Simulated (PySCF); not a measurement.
# CrF₄ (-2): ligand-field states, part 2 of 3

PySCF 2.14.0. Atoms count from 0.

## 5. Ligand-field states: state-averaged CASSCF (angle to the S4 axis at 60°) in water

The job: settings as JSON, then the geometry in Å.

```
{"job": {"kind": "lf", "basis": {"metal": "x2c-TZVPall", "ligand": "x2c-SVPall"}, "nevpt": true, "solvent": "water", "reuse": true}, "charge": -2, "metal": "Cr", "open_shell": "d4"}
Cr     0.000000     0.000000     0.000000
F      1.212497     1.212497     0.990000
F     -1.212497    -1.212497     0.990000
F     -1.212497     1.212497    -0.990000
F      1.212497    -1.212497    -0.990000
```

Method: state-averaged CASSCF of the metal d shell, SC-NEVPT2 on the averaged canonical orbitals, state-interaction spin-orbit coupling.

The log of the run:

```text
basis functions 104, electrons 62, active (4e, 5o)
start from the orbitals of the previous structure
stage 1: DIIS on the effective Fock matrix, level shift 0.30
cycle   1  E = -1446.8696895192  dE = -1.447e+03  max|g| = 1.659e+00
cycle   2  E = -1447.6195203381  dE = -7.498e-01  max|g| = 3.393e-01
cycle   3  E = -1447.6965671979  dE = -7.705e-02  max|g| = 1.312e-01
cycle   4  E = -1447.7092338121  dE = -1.267e-02  max|g| = 5.207e-02
cycle   5  E = -1447.7122660182  dE = -3.032e-03  max|g| = 2.083e-02
cycle   6  E = -1447.7129014831  dE = -6.355e-04  max|g| = 1.095e-02
cycle   7  E = -1447.7130943961  dE = -1.929e-04  max|g| = 5.212e-03
cycle   8  E = -1447.7131510978  dE = -5.670e-05  max|g| = 3.030e-03
cycle   9  E = -1447.7131660999  dE = -1.500e-05  max|g| = 1.565e-03
cycle  10  E = -1447.7131697807  dE = -3.681e-06  max|g| = 8.415e-04
cycle  11  E = -1447.7131707812  dE = -1.000e-06  max|g| = 4.270e-04
cycle  12  E = -1447.7131710007  dE = -2.196e-07  max|g| = 2.073e-04
cycle  13  E = -1447.7131710537  dE = -5.296e-08  max|g| = 1.175e-04
cycle  14  E = -1447.7131710708  dE = -1.712e-08  max|g| = 6.746e-05
cycle  15  E = -1447.7131710763  dE = -5.509e-09  max|g| = 3.923e-05
cycle  16  E = -1447.7131710783  dE = -1.986e-09  max|g| = 2.317e-05
cycle  17  E = -1447.7131710789  dE = -5.491e-10  max|g| = 1.334e-05
cycle  18  E = -1447.7131710790  dE = -1.501e-10  max|g| = 7.394e-06
converged average energy = -1447.7131710790

 mult deg   label        CASSCF/cm-1   NEVPT2/cm-1
   5   1   5B2                 0.0           0.0
   5   2   5E               3475.6        3795.3
   5   1   5B1              5723.9        6320.3
   5   1   5A1              7500.9        8306.6
   3   2   3E              17733.3       15871.4
   3   1   3A2             19180.5       17772.7
   3   1   3B2             19373.8       18186.1
   3   2   3E              20167.7       18538.9
   3   1   3A2             20706.8       18917.8
   1   1   1A1             23715.6       20405.8
   3   1   3A1             21965.4       20441.0
   3   1   3B2             23557.3       21148.0
   3   2   3E              22465.6       21238.3
   3   1   3A2             23897.7       21796.1
   3   2   3E              24194.1       22335.9
   3   2   3E              24805.8       22977.5
   3   1   3B1             24181.3       23449.3
   1   2   1E              26139.0       23670.4
   3   2   3E              26403.2       24371.5
   3   1   3B1             26636.8       24486.0
   3   1   3A2             26119.7       24625.4
   3   1   3B2             27094.4       25084.8
   1   1   1A2             28265.2       25855.0
   3   1   3A1             28075.5       26622.3
   1   1   1B2             28314.0       26640.1
   1   1   1A1             29893.2       26867.1
   3   1   3B1             28948.5       27065.0
   3   2   3E              28440.0       27104.2
   1   1   1B1             30630.1       27655.4
   3   1   3A1             30542.9       28574.2
   1   2   1E              30479.2       28932.0
   3   2   3E              30895.7       29305.2
   3   2   3E              33596.8       29522.0
   3   1   3B2             33513.7       29583.3
   1   1   1A2             32615.9       29900.0
   1   2   1E              32583.1       30509.5
   3   1   3A2             32255.9       30728.7
   1   1   1A1             33754.9       31601.9
   1   1   1B1             33286.6       31895.8
   1   2   1E              34444.6       32043.6
   1   1   1B2             33841.5       32202.3
   3   1   3A1             36509.5       32754.5
   3   1   3B1             36608.1       32765.0
   1   2   1E              36558.8       33377.2
   1   1   1A1             35787.1       33616.9
   1   1   1B2             37352.9       34041.9
   1   1   1B1             36430.8       34767.6
   1   1   1A1             39731.7       35149.4
   1   2   1E              39276.7       35836.7
   1   1   1B2             40197.1       37014.3
   1   1   1A1             42451.8       38433.5
   1   1   1B1             43221.8       39031.6
   1   1   1A2             45572.9       40623.2
   1   2   1E              46634.4       42054.2
   1   1   1B2             47569.1       42827.7
   1   1   1B1             47248.4       43197.3
   1   2   1E              48316.4       43247.7
   3   1   3A2             51169.5       44431.0
   3   2   3E              53001.2       46392.0
   3   1   3B1             53945.7       47435.4

spin-orbit levels / cm-1
      0.00  x1  5B2 1.00
      0.02  x1  5B2 1.00
      7.40  x2  5B2 1.00
      9.87  x1  5B2 1.00
   3698.21  x2  5E 1.00
   3736.82  x1  5E 1.00
   3755.68  x1  5E 1.00
   3797.71  x2  5E 1.00
   3845.87  x1  5E 1.00
   3858.52  x1  5E 1.00
   3911.16  x2  5E 1.00
   6340.42  x1  5B1 1.00
   6340.53  x2  5B1 1.00
   6340.83  x1  5B1 1.00
   6340.85  x1  5B1 1.00
   8323.11  x2  5A1 1.00
   8326.47  x2  5A1 1.00
   8327.58  x1  5A1 1.00
  15803.72  x1  3E 0.98
  15860.71  x1  3E 1.00
  15881.71  x2  3E 1.00
  15893.76  x1  3E 1.00
  15904.43  x1  3E 1.00
  17767.40  x1  3A2 0.98
  17787.35  x2  3A2 0.99
  18185.93  x2  3B2 0.99
  18200.64  x1  3B2 0.99
  18509.77  x1  3E 0.97
  18511.13  x1  3E 0.99
  18533.55  x2  3E 0.97
```

It took 5.9 s on 1 thread of Arm Neoverse V1, shared host; peak memory 0.29 GiB.

Key values:

```tsv
quantity	value
spin-orbit constant ζ	225 cm⁻¹
```

Powder susceptibility:

```tsv
T (K)	χT (cm³ K/mol)	μ(eff)
2	2.233	4.23
20	2.862	4.78
100	2.905	4.82
300	2.940	4.85
```

## 6. Ligand-field states: state-averaged CASSCF (angle to the S4 axis at 65°) in water

The job: settings as JSON, then the geometry in Å.

```
{"job": {"kind": "lf", "basis": {"metal": "x2c-TZVPall", "ligand": "x2c-SVPall"}, "nevpt": true, "solvent": "water", "reuse": true}, "charge": -2, "metal": "Cr", "open_shell": "d4"}
Cr     0.000000     0.000000     0.000000
F      1.268896     1.268896     0.836784
F     -1.268896    -1.268896     0.836784
F     -1.268896     1.268896    -0.836784
F      1.268896    -1.268896    -0.836784
```

Method: state-averaged CASSCF of the metal d shell, SC-NEVPT2 on the averaged canonical orbitals, state-interaction spin-orbit coupling.

The log of the run:

```text
basis functions 104, electrons 62, active (4e, 5o)
start from the orbitals of the previous structure
stage 1: DIIS on the effective Fock matrix, level shift 0.30
cycle   1  E = -1447.4797332260  dE = -1.447e+03  max|g| = 7.520e-01
cycle   2  E = -1447.6861221785  dE = -2.064e-01  max|g| = 1.303e-01
cycle   3  E = -1447.7061900590  dE = -2.007e-02  max|g| = 5.745e-02
cycle   4  E = -1447.7094573831  dE = -3.267e-03  max|g| = 2.100e-02
cycle   5  E = -1447.7101368921  dE = -6.795e-04  max|g| = 9.573e-03
cycle   6  E = -1447.7102783746  dE = -1.415e-04  max|g| = 4.888e-03
cycle   7  E = -1447.7103214433  dE = -4.307e-05  max|g| = 2.376e-03
cycle   8  E = -1447.7103330939  dE = -1.165e-05  max|g| = 1.253e-03
cycle   9  E = -1447.7103362185  dE = -3.125e-06  max|g| = 6.800e-04
cycle  10  E = -1447.7103370078  dE = -7.894e-07  max|g| = 3.657e-04
cycle  11  E = -1447.7103372446  dE = -2.368e-07  max|g| = 1.910e-04
cycle  12  E = -1447.7103373017  dE = -5.705e-08  max|g| = 1.003e-04
cycle  13  E = -1447.7103373178  dE = -1.613e-08  max|g| = 5.332e-05
cycle  14  E = -1447.7103373225  dE = -4.712e-09  max|g| = 3.123e-05
cycle  15  E = -1447.7103373241  dE = -1.559e-09  max|g| = 1.762e-05
cycle  16  E = -1447.7103373247  dE = -5.862e-10  max|g| = 1.033e-05
cycle  17  E = -1447.7103373248  dE = -1.576e-10  max|g| = 6.229e-06
converged average energy = -1447.7103373248

 mult deg   label        CASSCF/cm-1   NEVPT2/cm-1
   5   1   5B2                 0.0           0.0
   5   2   5E               6920.8        7569.7
   5   1   5B1              7161.1        7995.6
   5   1   5A1             10565.5       11938.1
   3   2   3E              18714.5       16695.7
   3   1   3B2             19775.6       18468.1
   3   1   3A2             20502.6       19312.5
   3   2   3E              21913.5       20117.7
   3   1   3A2             22543.6       20399.1
   3   1   3A1             22406.7       20697.6
   3   1   3B2             24473.7       22016.5
   1   1   1A1             25601.1       22337.3
   3   2   3E              24841.6       23434.1
   3   2   3E              24910.8       23441.0
   3   1   3A2             25442.5       23719.3
   1   2   1E              27259.6       24863.5
   3   1   3B1             26275.1       25685.2
   3   1   3B1             27761.0       25700.4
   3   2   3E              27397.9       26026.9
   3   1   3A2             27701.3       26369.1
   1   1   1B2             28703.6       27000.1
   3   2   3E              28809.7       27063.2
   1   1   1A1             30222.5       27067.9
   3   1   3B2             29917.7       28415.4
   1   1   1B1             31905.0       29018.0
   1   1   1A2             31698.3       29103.6
   3   1   3A1             30362.1       29237.7
   3   2   3E              31209.7       30189.5
   3   1   3B1             32082.6       30458.2
   1   2   1E              32754.0       30876.1
   1   1   1A2             33436.2       31122.5
   3   1   3A1             32879.5       31486.1
   1   2   1E              33693.9       31872.2
   3   2   3E              36259.3       32659.5
   3   2   3E              33917.4       32696.7
   1   1   1B1             34703.6       33153.8
   3   1   3B2             36632.2       33314.3
   3   1   3A2             35257.4       33722.4
   1   2   1E              37710.7       34286.8
   1   2   1E              36655.1       34562.7
   1   1   1A1             36138.5       34820.5
   1   1   1B2             36289.1       34925.6
   1   1   1A1             37878.7       35081.6
   1   1   1B2             38751.5       35192.5
   3   1   3A1             39122.8       35974.7
   3   1   3B1             39606.3       36333.8
   1   1   1A1             40988.0       37107.3
   1   1   1B1             38807.4       37327.3
   1   2   1E              42402.6       39633.6
   1   1   1B1             44434.7       40391.0
   1   1   1A1             44949.1       41049.9
   1   1   1B2             43891.7       41508.0
   1   1   1A2             46408.1       41790.9
   1   2   1E              48270.2       44188.9
   1   1   1B2             49852.3       45223.7
   3   1   3A2             51540.1       45383.5
   1   2   1E              51344.8       46331.3
   3   2   3E              53724.5       47485.5
   1   1   1B1             52157.6       49009.0
   3   1   3B2             57085.8       50916.9

spin-orbit levels / cm-1
      0.00  x1  5B2 1.00
      0.01  x1  5B2 1.00
      6.80  x2  5B2 1.00
      9.07  x1  5B2 1.00
   7466.87  x2  5E 1.00
   7494.76  x1  5E 0.97
   7513.82  x1  5E 0.97
   7546.85  x2  5E 0.94 5B1 0.05
   7578.83  x1  5E 0.90 5B1 0.10
   7627.87  x1  5E 1.00
   7670.97  x2  5E 0.97 5B1 0.03
   8022.12  x1  5B1 0.97
   8022.58  x1  5B1 0.97
   8044.59  x2  5B1 0.91 5E 0.09
   8050.67  x1  5B1 0.90 5E 0.10
  11951.03  x2  5A1 1.00
  11953.81  x2  5A1 1.00
  11954.73  x1  5A1 1.00
  16657.02  x1  3E 1.00
  16667.46  x1  3E 1.00
  16703.58  x1  3E 0.99
  16704.83  x2  3E 1.00
  16740.11  x1  3E 1.00
  18469.66  x2  3B2 1.00
  18481.97  x1  3B2 1.00
  19314.39  x2  3A2 1.00
  19320.18  x1  3A2 1.00
  20063.60  x1  3E 0.96 3A1 0.04
  20063.76  x1  3E 0.99
  20103.86  x2  3E 0.97
```

It took 5.8 s on 1 thread of Arm Neoverse V1, shared host; peak memory 0.29 GiB.

Key values:

```tsv
quantity	value
spin-orbit constant ζ	225 cm⁻¹
```

Powder susceptibility:

```tsv
T (K)	χT (cm³ K/mol)	μ(eff)
2	2.296	4.29
20	2.904	4.82
100	2.938	4.85
300	2.961	4.87
```

## 7. Ligand-field states: state-averaged CASSCF (angle to the S4 axis at 72°) in water

The job: settings as JSON, then the geometry in Å.

```
{"job": {"kind": "lf", "basis": {"metal": "x2c-TZVPall", "ligand": "x2c-SVPall"}, "nevpt": true, "solvent": "water", "reuse": true}, "charge": -2, "metal": "Cr", "open_shell": "d4"}
Cr     0.000000     0.000000     0.000000
F      1.331547     1.331547     0.611854
F     -1.331547    -1.331547     0.611854
F     -1.331547     1.331547    -0.611854
F      1.331547    -1.331547    -0.611854
```

Level: state-averaged CASSCF of the metal d shell, SC-NEVPT2 on the averaged canonical orbitals, state-interaction spin-orbit coupling.

The log of the run:

```text
basis functions 104, electrons 62, active (4e, 5o)
start from the orbitals of the previous structure
stage 1: DIIS on the effective Fock matrix, level shift 0.30
cycle   1  E = -1447.2564324994  dE = -1.447e+03  max|g| = 9.220e-01
cycle   2  E = -1447.6576945705  dE = -4.013e-01  max|g| = 2.123e-01
cycle   3  E = -1447.6963665481  dE = -3.867e-02  max|g| = 8.027e-02
cycle   4  E = -1447.7025157289  dE = -6.149e-03  max|g| = 3.019e-02
cycle   5  E = -1447.7039375289  dE = -1.422e-03  max|g| = 1.371e-02
cycle   6  E = -1447.7042200532  dE = -2.825e-04  max|g| = 6.698e-03
cycle   7  E = -1447.7043085340  dE = -8.848e-05  max|g| = 3.603e-03
cycle   8  E = -1447.7043334287  dE = -2.489e-05  max|g| = 2.099e-03
cycle   9  E = -1447.7043405199  dE = -7.091e-06  max|g| = 1.153e-03
cycle  10  E = -1447.7043424017  dE = -1.882e-06  max|g| = 6.317e-04
cycle  11  E = -1447.7043430038  dE = -6.021e-07  max|g| = 3.344e-04
cycle  12  E = -1447.7043431520  dE = -1.482e-07  max|g| = 1.560e-04
cycle  13  E = -1447.7043431948  dE = -4.276e-08  max|g| = 7.991e-05
cycle  14  E = -1447.7043432071  dE = -1.234e-08  max|g| = 5.464e-05
cycle  15  E = -1447.7043432111  dE = -4.011e-09  max|g| = 2.868e-05
cycle  16  E = -1447.7043432126  dE = -1.499e-09  max|g| = 1.819e-05
cycle  17  E = -1447.7043432130  dE = -4.065e-10  max|g| = 1.110e-05
cycle  18  E = -1447.7043432132  dE = -1.335e-10  max|g| = 6.009e-06
converged average energy = -1447.7043432132

 mult deg   label        CASSCF/cm-1   NEVPT2/cm-1
   5   1   5B2                 0.0           0.0
   5   1   5B1              9137.2       10411.5
   5   2   5E              11546.3       12730.0
   5   1   5A1             14652.4       16954.9
   3   2   3E              19502.5       17131.2
   3   1   3B2             19894.1       18429.1
   3   1   3A2             20910.3       19563.4
   3   1   3A1             22852.8       21010.6
   3   2   3E              23773.0       21928.8
   3   1   3A2             24762.9       22210.8
   3   1   3B2             24929.2       22385.3
   3   2   3E              25213.2       23310.6
   1   1   1A1             27712.7       24663.5
   1   2   1E              28356.4       25993.8
   3   2   3E              27852.7       26958.0
   1   1   1A1             30718.8       27069.6
   1   1   1B2             28996.2       27222.5
   3   1   3A2             28185.1       27328.9
   3   1   3B1             28495.1       27565.9
   3   1   3B1             29183.8       27809.1
   3   2   3E              29897.0       28443.2
   3   1   3A2             30103.6       28894.8
   1   1   1B1             33226.3       30406.3
   1   1   1A2             33884.7       30794.0
   1   2   1E              33912.4       31667.3
   3   1   3A1             32964.3       31997.0
   3   2   3E              32859.9       32070.1
   3   1   3B2             33800.3       33027.3
   1   2   1E              35492.4       33102.7
   3   2   3E              34037.7       33570.3
   1   1   1B1             35997.0       33839.6
   3   1   3B1             35379.0       33977.1
   1   1   1A1             36557.3       34786.0
   1   1   1A2             36628.7       35043.8
   1   1   1B2             38678.2       36004.5
   3   1   3A2             38372.6       36111.2
   3   1   3A1             36440.2       36253.6
   1   1   1A1             39160.2       36568.0
   1   2   1E              39748.9       36812.5
   1   2   1E              39072.6       37424.1
   3   2   3E              40254.7       37531.6
   3   2   3E              38585.1       37583.7
   1   1   1B2             40335.5       37997.4
   3   1   3B2             41485.2       39122.3
   1   1   1B1             41464.2       39918.5
   3   1   3A1             42829.3       40694.3
   3   1   3B1             44016.7       41650.7
   1   1   1A1             45857.5       42538.0
   1   1   1B1             46488.8       43672.3
   1   1   1A2             47751.9       43713.8
   1   2   1E              47021.0       44915.5
   1   1   1A1             48509.0       45636.0
   1   2   1E              50385.4       46998.8
   1   1   1B2             48912.7       47427.6
   1   1   1B2             52400.9       47978.5
   3   1   3A2             53615.3       49239.8
   1   2   1E              54915.3       50071.6
   3   2   3E              55934.9       50810.2
   3   1   3B2             60816.3       55250.9
   1   1   1B1             58731.1       56313.5

spin-orbit levels / cm-1
      0.00  x2  5B2 1.00
      5.93  x2  5B2 1.00
      7.91  x1  5B2 1.00
  10408.83  x1  5B1 1.00
  10411.31  x2  5B1 1.00
  10418.77  x1  5B1 1.00
  10418.81  x1  5B1 1.00
  12620.18  x2  5E 1.00
  12663.61  x1  5E 0.99
  12684.19  x1  5E 1.00
  12730.28  x2  5E 1.00
  12785.09  x1  5E 1.00
  12790.91  x1  5E 0.99
  12848.76  x2  5E 1.00
  16953.63  x1  5A1 0.91 3E 0.09
  16954.57  x1  5A1 0.92 3E 0.08
  16961.11  x2  5A1 0.98
  16962.49  x1  5A1 0.99
  17060.67  x1  3E 0.90 5A1 0.09
  17069.76  x1  3E 0.92 5A1 0.08
  17142.26  x2  3E 0.98
  17199.38  x1  3E 0.99
  17217.30  x1  3E 1.00
  18432.10  x2  3B2 1.00
  18441.93  x1  3B2 1.00
  19565.92  x2  3A2 1.00
  19573.77  x1  3A2 1.00
  21001.37  x1  3A1 0.99
  21004.05  x2  3A1 0.99
  21823.19  x1  3E 0.85 3A2 0.12
```

It took 5.8 s on 1 thread of Arm Neoverse V1, shared host; peak memory 0.29 GiB.

From this job:

```tsv
quantity	value
spin-orbit constant ζ	226 cm⁻¹
```

Powder susceptibility:

```tsv
T (K)	χT (cm³ K/mol)	μ(eff)
2	2.375	4.36
20	2.932	4.84
100	2.957	4.86
300	2.974	4.88
```

[end of part 2 of 3]
